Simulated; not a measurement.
# C3H3 (cyclopropenyl radical) at UPBE0/def2-SVPD

Aim: the electronic atomisation energy of C3H3 (cyclopropenyl radical) at UPBE0/def2-SVPD, from 3 runs. 

Program for the calculation: unnamed code.

30 further runs of the same task are left out: 30 set aside as unsound or not needed.

### Step 1. The structure to begin with

C3H3 has 6 atoms, charge 0, and is taken as a doublet. As SMILES, `[CH]1C=C1`. The coordinates come from a PBE0-D4/def2-TZVP relaxation.

Bond lengths: C1–C2 1.451 Å, C1–C3 1.451 Å, C2–C3 1.307 Å, C1–H4 1.090 Å, C2–H5 1.077 Å, C3–H6 1.077 Å. Angles: C1–C2–C3 63.2°, C2–C1–C3 53.5°, C1–C3–C2 63.2°, C1–C2–H5 148.3°, C3–C2–H5 148.5°, C2–C1–H4 129.6°, C3–C1–H4 129.6°, C1–C3–H6 148.3°, C2–C3–H6 148.5°.

### Step 2. The energy at UPBE0/def2-SVPD

molecule.yaml

```yaml
crystal:
  periodic: [false, false, false]
  atoms:
    - {symbol: C, position_ang: [-0.672510, -0.511460, -0.389220]}
    - {symbol: C, position_ang: [0.569550, 0.236690, -0.449260]}
    - {symbol: C, position_ang: [0.154530, -0.120620, 0.737460]}
    - {symbol: H, position_ang: [-1.684210, -0.200530, -0.649440]}
    - {symbol: H, position_ang: [1.315420, 0.727680, -1.051860]}
    - {symbol: H, position_ang: [0.317210, -0.131770, 1.802310]}
basis:
  gaussian: {orbitals: def2-SVPD}
total_charge: 0
magnetization: {spin_polarized: true, initial_magnetization: 1}
hamiltonian: {xc: pbe0}
accuracy: high
output: {orbitals: {seedname: orbitals}}
```

Launch:

```sh
dft run molecule.yaml --threads 1 --pin off --max-ram 3480MiB --events-out events.jsonl --progress --plain --runs-dir runs
```

The log of the run:

```text
Warning: RAYON_NUM_THREADS=1 ignored (pool sized by the plan → 1); use --threads N
Functional definition: PBE0
  name "PBE0"
  parameter a = 0.25
  parameter kappa = 0.804
  parameter beta = 0.06672455060314922
  exchange = (1 - a)*pbe_x(kappa = kappa, mu = beta*pi^2/3) + a*exact_x
  correlation = pbe_c(beta = beta)
1665 factors; integrals over basis functions are off by at most 3.0e-9 eV
mean field evaluation 1: about -3145.5373 eV, gradient 2.6e1 eV
mean field evaluation 2: about -3145.1371 eV, gradient 2.7e1 eV
mean field evaluation 4: about -3149.0944 eV, gradient 1.4e0 eV
mean field evaluation 8: about -3149.2369 eV, gradient 1.9e-2 eV
mean field evaluation 16: about -3149.2369 eV, gradient 1.3e-5 eV
mean field -3149.23689187 eV, -115.7323211467 hartree, gradient 7.4e-8 eV, S^2 0.753643; 0 other end points of the search recorded, 0 dependent functions left out
reference -3149.23689444 eV, -115.7323212414 hartree; 11, 10 occupied and 73, 74 virtual orbitals, 1665 factors
Total energy: -3149.23689444 eV, -115.7323212414 hartree
```

Wall time 5.4 s (1 thread of Arm Neoverse V2, shared host); peak memory 0.27 GiB.

### Step 3. The C atom at the same level

run.yaml

```yaml
crystal:
  periodic: [false, false, false]
  atoms:
    - {symbol: C, position_ang: [0.000000, 0.000000, 0.000000]}
basis:
  gaussian:
    orbitals: def2-SVPD
total_charge: 0
magnetization:
  spin_polarized: true
  initial_magnetization: 2
hamiltonian:
  xc: pbe0
accuracy: high
```

Run the same way, it converges to -37.76146 Eh (log not shown).

### Step 4. The H atom at the same level

job.yaml

```yaml
crystal:
  periodic: [false, false, false]
  atoms:
    - {symbol: H, position_ang: [0.000000, 0.000000, 0.000000]}
basis:
  gaussian:
    orbitals: def2-SVPD
magnetization:
  spin_polarized: true
  initial_magnetization: 1
hamiltonian:
  xc: {name: PBE0}
accuracy: high
```

Run the same way, it converges to -0.50029 Eh (log not shown).

### Step 5. Results

Level: UPBE0/def2-SVPD.

| quantity | value |
| --- | --- |
| molecule: total energy | -115.73232 Eh |
| molecule: HOMO energy (highest over α and β) | -4.82 eV |
| molecule: LUMO energy (lowest over α and β) | -0.49 eV |
| molecule: ⟨S²⟩ | 0.754 |
| C atom: total energy | -37.76146 Eh |
| C atom: ⟨S²⟩ | 2.004 |
| H atom: total energy | -0.50029 Eh |
| H atom: ⟨S²⟩ | 0.750 |
| electronic atomisation energy | 25.771 eV |

In words: Taking the molecule apart into free atoms costs 25.77 eV (594 kcal/mol), before zero-point energy and without spin-orbit coupling.
